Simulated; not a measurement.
**TaMnB3: from a guess to a relaxed structure**

Aim: relax a trial structure of TaMnB3 and see where it ends.

Method: DFT PBE, scalar-relativistic, plane waves, PAW.

1 further run of the same task is left out (it didn't finish).

### Step 1. The structure to begin with

The structure is cubic, space group Pm-3m (No. 221). The conventional cell has a = 3.717 Å, b = 3.717 Å, c = 3.717 Å, α = 90.00°, β = 90.00°, γ = 90.00°. Ta (site symmetry m-3m) is surrounded by 12 B at 2.63 Å. Mn (site symmetry m-3m) has 6 B at 1.86 Å in its first shell of neighbours. B (site symmetry 4/mmm) is surrounded by 2 Mn at 1.86 Å and 4 Ta at 2.63 Å.

Coordinates:

```xyz
5
Lattice="3.7169 0.0000 0.0000 0.0000 3.7169 0.0000 0.0000 0.0000 3.7169" Properties=species:S:1:pos:R:3 pbc="T T T"
Ta    0.0000    0.0000    0.0000
Mn    1.8585    1.8585    1.8585
B     0.0000    1.8585    1.8585
B     1.8585    0.0000    1.8585
B     1.8585    1.8585    0.0000
```

Recipe of the guess: species swapped into a database cell of LuBRh3 (Pm-3m, No. 221), with Ta on the Lu sites, Mn on the B sites and B on the Rh sites. Its size is a rough estimate.

### Step 2. The guess as it stands, on a coarse mesh

The input, input.yaml:

```yaml
crystal:
  lattice:
    - [3.71693698, 0.0, 0.0]
    - [0.0, 3.71693698, 0.0]
    - [0.0, 0.0, 3.71693698]
  atoms:
    - { symbol: Ta, position: [0.0, 0.0, 0.0] }
    - { symbol: Mn, position: [0.5, 0.5, 0.5], spin: 4.0 }
    - { symbol: B, position: [0.0, 0.5, 0.5] }
    - { symbol: B, position: [0.5, 0.0, 0.5] }
    - { symbol: B, position: [0.5, 0.5, 0.0] }
basis:
  ecutwfc: 420
kpoints:
  mp_grid: { grid: [6, 6, 6] }
hamiltonian:
  xc: pbe
scf:
  occupations: { method: gaussian, width: 0.1 }
  lower_state_search: "off"
output:
  forces: true
  stress: true
  eigenvalues: true
  populations: true
magnetization:
  spin_polarized: true
```

Launch:

```
> dft run input.yaml --threads 1 --pin off --max-ram 2560MiB --backend cpu --events-out ev --progress --plain --runs-dir out
```

What it wrote, shortened:

```text
[...]
SCF converged after 19 iterations
Magnetization: 0.0000 μB (18.5000 up, 18.5000 down)
Absolute magnetization: 0.0000 μB (∫|ρ↑−ρ↓|, with the PAW one-centre terms)
Spin contamination: 0.0000 ħ² per cell (⟨S²⟩ above its minimum at these occupations)
Per-site moments (μB) at R_I (Å): [(2.5985163618052286e-6, 1.0841619293179316), (6.989729467282894e-8, 0.766618252125), (5.291503864738388e-8, 0.766618252125), (5.291503887517583e-8, 0.766618252125), (5.291503853116477e-8, 0.766618252125)]
Free energy (F): -14296.000266 eV
[...]
E sigma→0 (E₀):  -14295.994920 eV
Entropy (-TS):   -0.010693 eV (-2.139 meV/atom)
Fermi energy:    16.027657 eV
[...]
--- Forces (eV/Å), atoms counted from 1 ---
  atom   1  Ta    -0.00000000     0.00000000    -0.00000000
  atom   2  Mn     0.00000000    -0.00000000     0.00000000
  atom   3  B     -0.00000000    -0.00000000     0.00000000
  atom   4  B      0.00000000    -0.00000000    -0.00000000
  atom   5  B      0.00000000    -0.00000000    -0.00000000
[...]
--- Stress (GPa, compression-positive) ---
       -1.734592       0.000000       0.000000
        0.000000      -1.734592       0.000000
        0.000000       0.000000      -1.734592
  P = ⅓ Tr σ = -1.7346 GPa (-17.346 kbar)
--- Band table (eV; the first three rows and the last of 40) ---
  k-point 0 ↑: bands = ["-63.5973", "-53.3059", "-32.4782", "-32.4782", "-32.4782", "-19.7294", "-19.7294", "-19.7294", "3.1505", "8.6920", "8.6920", "12.2175", "12.2175", "12.2175", "13.7351", "13.7351", "13.7351", "14.9241", "14.9241", "16.9290", "16.9290", "16.9290", "17.5724", [...]
--- Löwdin populations: 5 sites ---
  site symbol       q [e]    m [muB]
     0     Ta     12.1276     0.0000
     1     Mn     14.6863    -0.0000
     2      B      3.3550     0.0000
     3      B      3.3550     0.0000
     4      B      3.3550     0.0000
  spilling = 0.003269 (of n_electrons = 37.000000)
```

Wall time 13 s (1 thread of Arm Neoverse N1, shared host); peak memory 0.34 GiB.

Per atom:

```csv
atom,Löwdin electrons
Ta1,12.13
Mn2,14.69
B3,3.35
B4,3.35
B5,3.35
```

Read-out: pressure -1.7 GPa, largest force 0.00 eV/Å, gap on this mesh none (metal). The coarse relaxation is skipped.

### Step 3. Relaxation on the finer mesh

The input, input.yaml:

```yaml
crystal:
  lattice:
    - [3.71693698, 0.0, 0.0]
    - [0.0, 3.71693698, 0.0]
    - [0.0, 0.0, 3.71693698]
  atoms:
    - { symbol: Ta, position: [0.0, 0.0, 0.0] }
    - { symbol: Mn, position: [0.5, 0.5, 0.5] }
    - { symbol: B, position: [0.0, 0.5, 0.5] }
    - { symbol: B, position: [0.5, 0.0, 0.5] }
    - { symbol: B, position: [0.5, 0.5, 0.0] }
basis:
  ecutwfc: 420
kpoints:
  mp_grid: { grid: [10, 10, 10] }
hamiltonian:
  xc: pbe
scf:
  occupations: { method: gaussian, width: 0.1 }
output:
  forces: true
  stress: true
  eigenvalues: true
  write_density: true
  write_potential: true
  elf: true
  volumetric_format: npy
relax:
  adjacent_minimum: "off"
  f_tol: 0.01
  max_steps: 80
  cell: { stress_tol: 0.05 }
```

Launch:

```
> dft run input.yaml --threads 1 --pin off --max-ram 2560MiB --backend cpu --events-out ev --progress --plain --runs-dir out
```

What it wrote:

```text
Warning: RAYON_NUM_THREADS=1 ignored (pool sized by the plan → 1); use --threads N
Engine: dft, aarch64-unknown-linux-gnu
Pseudopotentials: kind: paw
Pseudopotential: Ta, paw, valence charge 13, recommended cutoff 420 eV (normal), Ta.paw
Pseudopotential: Mn, paw, valence charge 15, recommended cutoff 420 eV (normal), Mn.paw
Pseudopotential: B, paw, valence charge 3, recommended cutoff 420 eV (normal), B.paw
Functional definition: PBE
  parameter kappa = 0.804
  parameter beta = 0.06672455060314922
  exchange = pbe_x(kappa = kappa, mu = beta*pi^2/3)
  correlation = pbe_c(beta = beta)
Crystal: 5 atoms, lattice volume = 51.352 Å³
Basis set: ecut = 420 eV, 1021 PW (Γ), exchange–correlation on 50×50×50 points (8 copies of the dense FFT grid, shifted against one another)
Bands: 24, of which v1, the nominal top of the filled ones, is band 19 counted from 1 (18 counted from 0)
Symmetry: 48 space group operations
Space group: Pm-3m (ITA 221), of the structure as read, at distance tolerance 3.7e-5 Å
k-points: 56 of 1000
Non-local potential: Ta, projectors of the file, l = 0: 3, l = 1: 2, l = 2: 2, l = 3: 1
Non-local potential: Mn, projectors of the file, l = 0: 3, l = 1: 2, l = 2: 3, l = 3: 1
Non-local potential: B, projectors of the file, l = 0: 2, l = 1: 2, l = 2: 1
PAW form: soft (Blöchl's): semilocal exchange-correlation on the pseudo side does not see the compensation charge
PAW one-centre angular grid: Ta, 590 points (default); XC on 64 Gauss nodes
PAW one-centre angular grid: Mn, 590 points (default); XC on 64 Gauss nodes
PAW one-centre angular grid: B, 110 points (default); XC on 64 Gauss nodes
Initial density: superposition of atomic densities (neutral atoms: chi_scale 0, normalization atom), corrected by the library's trained network
Initial wavefunctions: pseudopotential atomic-orbital guess
Functional: x = pbe(κ = 0.804, μ = 0.2195149727645171), c = pbe(β = 0.06672455060314922)
SCF iter   1: F=—  HF=-14296.002866 eV  |F-HF|=—  |Δ(HF+E_count)|=         —  Δρ=2.12e-2  dr2=9.27e-2  ethr=1.77e-3  ⟨swp⟩=5.1  Hψ=5231  notcnv=0
preconditioner: auto → Kerker (q_TF=auto, 2.583 Å⁻¹)  [metal: Δε(μ)=0.005 eV  Ē_g=6.531 eV  σ=0.100 eV  W_gap=0.03  n_scr=18 (ndim 8)  ℏωp=23.7 eV  f_vac=0.000  D(μ)=2.99/eV (n_scr^D=26)]
SCF iter   2: F=—  HF=-14295.996021 eV  |F-HF|=—  |Δ(HF+E_count)|=   6.85e-3  Δρ=1.16e-2  dr2=2.62e-2  ethr=2.51e-4  ⟨swp⟩=1.5  Hψ=1831  notcnv=0  defer=1
SCF iter   3: F=—  HF=-14295.994028 eV  |F-HF|=—  |Δ(HF+E_count)|=   1.99e-3  Δρ=1.43e-3  dr2=7.17e-4  ethr=7.07e-5  ⟨swp⟩=2.3  Hψ=1643  notcnv=0  defer=1
SCF iter   4: F=—  HF=-14295.994072 eV  |F-HF|=—  |Δ(HF+E_count)|=   4.36e-5  Δρ=3.88e-4  dr2=4.67e-5  ethr=1.94e-6  ⟨swp⟩=1.8  Hψ=1566  notcnv=0  defer=1
SCF iter   5: F=—  HF=-14295.994131 eV  |F-HF|=—  |Δ(HF+E_count)|=   5.86e-5  Δρ=5.57e-5  dr2=1.24e-6  ethr=1.26e-7  ⟨swp⟩=1.2  Hψ=1330  notcnv=0  defer=2
SCF iter   6: F=-14295.994131 eV  HF=-14295.994131 eV  |F-HF|=1.13e-8  |Δ(HF+E_count)|=   1.52e-7  Δρ=1.41e-5  dr2=7.44e-8  ethr=2.70e-10  ⟨swp⟩=11.5  Hψ=9630  notcnv=0
SCF 1 converged in 6 iterations: F = -14295.994131 eV  dr2 = 7.44e-8
relax step   1: F+E_penalty+E_count = -14295.99413068 eV  Δ(F+E_penalty+E_count) = +0.000e0 eV  max|allowed force component| = 4.231e-29 eV/Å  Δτ_max = 0.0000 Å  P = -1.474 GPa  Ω = 51.352 Å³  (6 SCF iters, dr2 threshold 1.00e-7 eV, accepted)
Crystal: 5 atoms, lattice volume = 51.111 Å³
Initial density: handed on by an earlier stage of this run
Initial wavefunctions: those handed on with the density
iter 1 solved again at ethr=1.96e-6 eV; its pass at ethr=3.10e-3 eV (dr2=7.25e-4 eV) is discarded
SCF iter   1: F=—  HF=-14295.995888 eV  |F-HF|=—  |Δ(HF+E_count)|=         —  Δρ=8.05e-4  dr2=7.72e-4  ethr=1.96e-6  ⟨swp⟩=2.4  Hψ=6723  notcnv=0
preconditioner: auto → Kerker (q_TF=auto, 2.585 Å⁻¹)  [metal: Δε(μ)=0.013 eV  Ē_g=6.597 eV  σ=0.100 eV  W_gap=0.07  n_scr=18 (ndim 8)  ℏωp=23.8 eV  f_vac=0.000  D(μ)=2.96/eV (n_scr^D=26)]
SCF iter   2: F=—  HF=-14295.995808 eV  |F-HF|=—  |Δ(HF+E_count)|=   7.95e-5  Δρ=4.31e-4  dr2=2.32e-4  ethr=1.96e-6  ⟨swp⟩=1.0  Hψ=1346  notcnv=0
SCF iter   3: F=—  HF=-14295.995826 eV  |F-HF|=—  |Δ(HF+E_count)|=   1.80e-5  Δρ=5.86e-5  dr2=2.38e-6  ethr=6.26e-7  ⟨swp⟩=2.0  Hψ=1482  notcnv=0
iter 4 did not close the SCF: its close was put off for the readings that it lacked (scf_convergence_deferred on its scf_iter line)
SCF iter   4: F=-14295.995826 eV  HF=-14295.995826 eV  |F-HF|=2.30e-7  |Δ(HF+E_count)|=   4.19e-7  Δρ=2.87e-5  dr2=3.26e-7  ethr=6.42e-9  ⟨swp⟩=2.1  Hψ=1899  notcnv=0
iter 5 did not close the SCF: its close was put off for the readings that it lacked (scf_convergence_deferred on its scf_iter line)
SCF iter   5: F=-14295.995826 eV  HF=-14295.995826 eV  |F-HF|=4.56e-9  |Δ(HF+E_count)|=   2.06e-8  Δρ=4.87e-6  dr2=1.10e-8  ethr=8.80e-10  ⟨swp⟩=2.1  Hψ=1610  notcnv=0
SCF iter   6: F=-14295.995826 eV  HF=-14295.995826 eV  |F-HF|=1.65e-9  |Δ(HF+E_count)|=   1.42e-9  Δρ=2.08e-6  dr2=2.53e-9  ethr=2.98e-11  ⟨swp⟩=5.8  Hψ=7722  notcnv=0
SCF 2 converged in 6 iterations: F = -14295.995826 eV  dr2 = 2.53e-9
relax step   2: F+E_penalty+E_count = -14295.99582580 eV  Δ(F+E_penalty+E_count) = -1.695e-3 eV  max|allowed force component| = 8.270e-30 eV/Å  Δτ_max = 0.0000 Å  P = -0.455 GPa  Ω = 51.111 Å³  energy of the carried Pulay correction = +2.411e-4 eV  (6 SCF iters, dr2 threshold 5.00e-7 eV, accepted)
Crystal: 5 atoms, lattice volume = 51.004 Å³
iter 1 solved again at ethr=3.93e-7 eV; its pass at ethr=3.10e-3 eV (dr2=1.46e-4 eV) is discarded
SCF iter   1: F=—  HF=-14295.996060 eV  |F-HF|=—  |Δ(HF+E_count)|=         —  Δρ=3.59e-4  dr2=1.54e-4  ethr=3.93e-7  ⟨swp⟩=2.7  Hψ=7037  notcnv=0
preconditioner: auto → Kerker (q_TF=auto, 2.586 Å⁻¹)  [metal: Δε(μ)=0.014 eV  Ē_g=6.608 eV  σ=0.100 eV  W_gap=0.08  n_scr=18 (ndim 8)  ℏωp=23.8 eV  f_vac=0.000  D(μ)=2.96/eV (n_scr^D=26)]
SCF iter   2: F=—  HF=-14295.996090 eV  |F-HF|=—  |Δ(HF+E_count)|=   2.94e-5  Δρ=1.92e-4  dr2=4.56e-5  ethr=3.93e-7  ⟨swp⟩=1.0  Hψ=1346  notcnv=0
SCF iter   3: F=—  HF=-14295.996083 eV  |F-HF|=—  |Δ(HF+E_count)|=   6.63e-6  Δρ=2.67e-5  dr2=5.60e-7  ethr=1.23e-7  ⟨swp⟩=1.9  Hψ=1471  notcnv=0
iter 4 did not close the SCF: its close was put off for the readings that it lacked (scf_convergence_deferred on its scf_iter line)
SCF iter   4: F=-14295.996083 eV  HF=-14295.996083 eV  |F-HF|=3.52e-8  |Δ(HF+E_count)|=   1.06e-7  Δρ=1.16e-5  dr2=5.52e-8  ethr=1.51e-9  ⟨swp⟩=2.1  Hψ=1869  notcnv=0
iter 5 did not close the SCF: its close was put off for the readings that it lacked (scf_convergence_deferred on its scf_iter line)
SCF iter   5: F=-14295.996083 eV  HF=-14295.996083 eV  |F-HF|=4.77e-9  |Δ(HF+E_count)|=   1.94e-9  Δρ=3.45e-6  dr2=5.66e-9  ethr=1.49e-10  ⟨swp⟩=2.1  Hψ=1647  notcnv=0
SCF iter   6: F=-14295.996083 eV  HF=-14295.996083 eV  |F-HF|=5.89e-10  |Δ(HF+E_count)|=  4.60e-10  Δρ=1.20e-6  dr2=8.29e-10  ethr=1.53e-11  ⟨swp⟩=5.2  Hψ=7086  notcnv=0
SCF 3 converged in 6 iterations: F = -14295.996083 eV  dr2 = 8.29e-10
relax step   3: F+E_penalty+E_count = -14295.99608300 eV  Δ(F+E_penalty+E_count) = -2.572e-4 eV  max|allowed force component| = 8.572e-30 eV/Å  Δτ_max = 0.0000 Å  P = +0.005 GPa  Ω = 51.004 Å³  energy of the carried Pulay correction = +3.482e-4 eV  (6 SCF iters, dr2 threshold 5.00e-7 eV, accepted)
Initial wavefunctions: pseudopotential atomic-orbital guess (no wavefunctions were taken with the density)
iter 1 solved again at ethr=1.11e-7 eV; its pass at ethr=3.10e-3 eV (dr2=4.11e-5 eV) is discarded
SCF iter   1: F=—  HF=-14295.995690 eV  |F-HF|=—  |Δ(HF+E_count)|=         —  Δρ=1.75e-5  dr2=3.56e-8  ethr=1.11e-7  ⟨swp⟩=3.5  Hψ=9021  notcnv=0
preconditioner: auto → Kerker (q_TF=auto, 2.586 Å⁻¹)  [metal: Δε(μ)=0.015 eV  Ē_g=6.606 eV  σ=0.100 eV  W_gap=0.08  n_scr=18 (ndim 8)  ℏωp=23.8 eV  f_vac=0.000  D(μ)=2.96/eV (n_scr^D=26)]
SCF iter   2: F=—  HF=-14295.995737 eV  |F-HF|=—  |Δ(HF+E_count)|=   4.70e-5  Δρ=8.15e-6  dr2=3.82e-9  ethr=9.62e-11  ⟨swp⟩=2.8  Hψ=2520  notcnv=0
SCF iter   3: F=—  HF=-14295.995737 eV  |F-HF|=—  |Δ(HF+E_count)|=   1.29e-8  Δρ=3.17e-6  dr2=7.03e-10  ethr=1.03e-11  ⟨swp⟩=2.7  Hψ=2129  notcnv=0
iter 4 did not close the SCF: its close was put off for the readings that it lacked (scf_convergence_deferred on its scf_iter line)
SCF iter   4: F=-14295.995737 eV  HF=-14295.995737 eV  |F-HF|=0.00e0  |Δ(HF+E_count)|=   2.22e-9  Δρ=2.04e-7  dr2=1.19e-11  ethr=1.90e-12  ⟨swp⟩=2.0  Hψ=1925  notcnv=0
iter 5 did not close the SCF: its close was put off for the readings that it lacked (scf_convergence_deferred on its scf_iter line)
SCF iter   5: F=-14295.995737 eV  HF=-14295.995737 eV  |F-HF|=7.28e-12  |Δ(HF+E_count)|=  3.64e-12  Δρ=6.55e-8  dr2=1.84e-12  ethr=1.00e-12  ⟨swp⟩=1.0  Hψ=1344  notcnv=0
iter 6 did not close the SCF: its close was put off for the readings that it lacked (scf_convergence_deferred on its scf_iter line)
SCF iter   6: F=-14295.995737 eV  HF=-14295.995737 eV  |F-HF|=5.46e-12  |Δ(HF+E_count)|=  1.64e-11  Δρ=2.21e-8  dr2=1.81e-13  ethr=1.00e-12  ⟨swp⟩=1.0  Hψ=1344  notcnv=0
iter 7 did not close the SCF: its close was put off for the readings that it lacked (scf_convergence_deferred on its scf_iter line)
SCF iter   7: F=-14295.995737 eV  HF=-14295.995737 eV  |F-HF|=3.64e-12  |Δ(HF+E_count)|=  9.09e-12  Δρ=4.72e-9  dr2=7.53e-15  ethr=1.00e-12  ⟨swp⟩=1.0  Hψ=1344  notcnv=0
SCF iter   8: F=-14295.995737 eV  HF=-14295.995737 eV  |F-HF|=1.09e-11  |Δ(HF+E_count)|=  3.64e-12  Δρ=5.75e-10  dr2=2.47e-16  ethr=1.00e-12  ⟨swp⟩=2.5  Hψ=4019  notcnv=0
SCF 4 converged in 8 iterations: F = -14295.995737 eV  dr2 = 2.47e-16
relax step   4: F+E_penalty+E_count = -14295.99573736 eV  Δ(F+E_penalty+E_count) = +3.456e-4 eV  max|allowed force component| = 1.647e-29 eV/Å  Δτ_max = 0.0000 Å  P = -0.003 GPa  Ω = 51.004 Å³  stress off target by 3.10e-3 GPa  SCF on the basis re-selected at this cell (its energy is not comparable with the rows above)  (8 SCF iters)
basis re-selected at this cell: Δ(F+E_penalty+E_count) = +3.456e-4 eV, ΔP = -0.008 GPa vs the last step (what re-selecting the basis moved, of the pressure what is left beyond the Pulay correction that the steps carried, after the strain that the cell walked since its last selection, with what the two solves' SCF thresholds leave and, on support functions, any second-order correction that the steps lacked; it is no measure of the basis error at this ecutwfc). This SCF's stress stands 3.10e-3 GPa from its target on what of the cell is left free (relax.cell.stress_tol is 5.00e-2 GPa) and its largest allowed force component is 1.65e-29 eV/Å (relax.f_tol is 1.00e-2 eV/Å): within both
SCF converged after 8 iterations
Free energy (F): -14295.995737 eV
Harris-Foulkes:  -14295.995737 eV  (|F-HF|=1.09e-11)
Internal energy: -14295.980943 eV  (E = F + TS)
E sigma→0 (E₀):  -14295.988340 eV
Entropy (-TS):   -0.014794 eV (-2.959 meV/atom)
Fermi energy:    16.274745 eV
--- Per-component energies (eV) ---
  E_band       = -312.849677
  E_kinetic    = 818.366034
  E_local      = -2941.671037  (includes V_loc(G=0)·N_el)
  E_nonlocal   = 285.689587
  E_hartree    = 1202.346152
  E_xc         = -430.248699
  E_vxc        = -466.524495  (∫ρ·V_xc dr)
  E_paw        = -9928.247609  (= ΣΔE_a)
  E_vpaw       = -413.402198  (= ΣTr[D̂ρ^β])
  E_aug_tail   = 0.000127  (compensation charges beyond the density's cutoff)
  E_ewald      = -3302.215498
  E_smearing   = -0.014794  (= −TS)
  E_closure    = -0.000000  (closes the sum)
  Σ components = -14295.995737   (vs F -14295.995737, Δ=0.00e0)
--- Forces (eV/Å), atoms counted from 1 ---
  atom   1  Ta     0.00000000     0.00000000     0.00000000
  atom   2  Mn     0.00000000     0.00000000     0.00000000
  atom   3  B      0.00000000     0.00000000     0.00000000
  atom   4  B      0.00000000     0.00000000    -0.00000000
  atom   5  B     -0.00000000    -0.00000000     0.00000000
  max |Σ_I F_I| component: 2.28e-29 eV/Å
--- Stress (GPa, compression-positive) ---
       -0.003097      -0.000000      -0.000000
       -0.000000      -0.003097      -0.000000
       -0.000000      -0.000000      -0.003097
  P = ⅓ Tr σ = -0.0031 GPa (-0.031 kbar)
--- Band table (eV; the first three rows and the last of 56) ---
  k-point 0: bands = ["-63.4753", "-53.1598", "-32.3596", "-32.3596", "-32.3596", "-19.5870", "-19.5870", "-19.5870", "3.2282", "8.7860", "8.7860", "12.3275", "12.3275", "12.3275", "13.8404", "13.8404", "13.8404", "15.0434", "15.0434", "17.0694", "17.0694", "17.0694", "17.6945", "17.6945"]
  k-point 1: bands = ["-63.4753", "-53.1596", "-32.3595", "-32.3595", "-32.3592", "-19.5931", "-19.5864", "-19.5864", "3.3431", "8.6992", "8.8523", "12.1148", "12.2596", "12.2596", "13.6493", "13.6493", "13.8803", "14.6445", "15.1724", "16.9843", "16.9843", "17.0163", "18.0456", "18.2692"]
  k-point 2: bands = ["-63.4754", "-53.1593", "-32.3593", "-32.3593", "-32.3582", "-19.6092", "-19.5849", "-19.5849", "3.6819", "8.3611", "9.0452", "11.7549", "12.0962", "12.0962", "13.2196", "13.2196", "13.8343", "13.9918", "15.4653", "16.8702", "17.1682", "17.1682", "18.6969", "19.2623"]
  k-point 55: bands = ["-63.4760", "-53.1558", "-32.3539", "-32.3539", "-32.3539", "-19.6373", "-19.6373", "-19.6373", "8.4520", "8.4520", "8.4520", "9.8738", "9.8738", "9.8738", "10.1773", "11.8522", "11.8522", "17.3073", "17.5586", "17.5586", "17.5586", "17.6500", "17.6500", "19.8106"]
--- Relaxed structure (3 steps of the walk, 3 accepted, 1 SCFs on fresh bases) ---
  F+E_penalty+E_count = -14295.99573736 eV   max|allowed force component| = 1.647e-29 eV/Å   (the final SCF, on the basis selected at the relaxed cell)
  cell:  # Å, volume = 51.0041 Å³
    - [3.7085283720634665, -2.246918268451775e-34, -3.209883240645393e-35]
    - [-2.246918268451775e-34, 3.7085283720634665, -2.4876595115001794e-34]
    - [-4.81482486096809e-35, -2.4876595115001794e-34, 3.7085283720634665]
  atoms:
    - { symbol: Ta, position: [2.698696583003041e-36, -3.676974094011096e-37, -8.096089748839595e-37] }
    - { symbol: Mn, position: [0.5, 0.5, 0.5] }
    - { symbol: B, position: [-1.619217949779875e-36, 0.5, 0.5] }
    - { symbol: B, position: [0.5, 4.5877841909613065e-37, 0.5] }
    - { symbol: B, position: [0.5, 0.5, 2.02402243722463e-37] }
```

Run time: 33 s. Hardware: 1 thread of Arm Neoverse N1, shared host; peak memory 0.38 GiB.

Relaxation path:

| step | energy from step 1 (eV/cell) | largest force component (eV/Å) | pressure (GPa) | volume (Å³) |
| --- | --- | --- | --- | --- |
| 1 | 0.0000 | 0.0000 | -1.47 | 51.35 |
| 2 | -0.0017 | 0.0000 | -0.45 | 51.11 |
| 3 | -0.0020 | 0.0000 | 0.00 | 51.00 |
| 4 | -0.0016 | 0.0000 | 0.00 | 51.00 |

Step 1 is the start. Step 4 repeats the geometry before it on a plane-wave basis chosen anew for that cell, so its energy need not be comparable with the rows above.

|  | before | after | change |
| --- | --- | --- | --- |
| a (Å) | 3.717 | 3.709 | -0.2 % |
| b (Å) | 3.717 | 3.709 | -0.2 % |
| c (Å) | 3.717 | 3.709 | -0.2 % |
| volume (Å³/atom) | 10.27 | 10.20 | -0.7 % |
| shortest distance (Å) | 1.858 | 1.854 | -0.2 % |
| space group (0.01 Å) | Pm-3m | Pm-3m | same |

Forces and stress were held to the start's 48 operations: a distortion of lower symmetry was not tested.

Density in a lattice plane of the grid's cell (edges 3.71 and 3.71 Å, at 0.500 of the third edge), which holds Mn and B.

Ten even steps from '0' (0.15 e/Å³) to '9' (24.06 e/Å³):
```
000000000000000000000000
000000000000000000000000
000000000000000000000000
000000000000000000000000
000000000000000000000000
000000000000000000000000
000000000011211000000000
000000000134543100000000
000000001257875210000000
000000001368986310000000
000000001257875210000000
000000000134543100000000
000000000011211000000000
000000000000000000000000
000000000000000000000000
000000000000000000000000
000000000000000000000000
000000000000000000000000
000000000000000000000000
000000000000000000000000
```
Columns run along the first of these edges and rows up along the second, over one cell in 24 and 20 even steps from the bottom left corner. Atoms in the plane (fractional): Mn at (0.50, 0.50), B at (1.00, 0.50), B at (0.50, 0.00).

ELF in the same plane.

Values, 12 rows by 12 columns:
```
0.23 0.26 0.36 0.55 0.60 0.40 0.29 0.40 0.60 0.55 0.36 0.26
0.34 0.36 0.41 0.53 0.65 0.70 0.71 0.70 0.65 0.53 0.41 0.36
0.53 0.55 0.53 0.42 0.34 0.36 0.39 0.36 0.34 0.42 0.53 0.55
0.45 0.60 0.65 0.34 0.21 0.36 0.47 0.36 0.21 0.34 0.65 0.60
0.06 0.40 0.70 0.36 0.36 0.67 0.79 0.67 0.36 0.36 0.70 0.40
0.00 0.29 0.71 0.39 0.47 0.79 0.88 0.79 0.47 0.39 0.71 0.29
0.06 0.40 0.70 0.36 0.36 0.67 0.79 0.67 0.36 0.36 0.70 0.40
0.45 0.60 0.65 0.34 0.21 0.36 0.47 0.36 0.21 0.34 0.65 0.60
0.53 0.55 0.53 0.42 0.34 0.36 0.39 0.36 0.34 0.42 0.53 0.55
0.34 0.36 0.41 0.53 0.65 0.70 0.71 0.70 0.65 0.53 0.41 0.36
0.23 0.26 0.36 0.55 0.60 0.40 0.29 0.40 0.60 0.55 0.36 0.26
0.21 0.23 0.34 0.53 0.45 0.06 0.00 0.06 0.45 0.53 0.34 0.23
```
Columns run along the first of these edges and rows up along the second, over one cell in 12 and 12 even steps from the bottom left corner. Atoms in the plane (fractional): Mn at (0.50, 0.50), B at (1.00, 0.50), B at (0.50, 0.00).

Both are smooth fields of the valence electrons: close to the nuclei they are not physical.

The highest ELF values outside the cores: 0.74 on the B–Mn line, 0.6 Å from B.

(Part 1 of 2 ends here.)
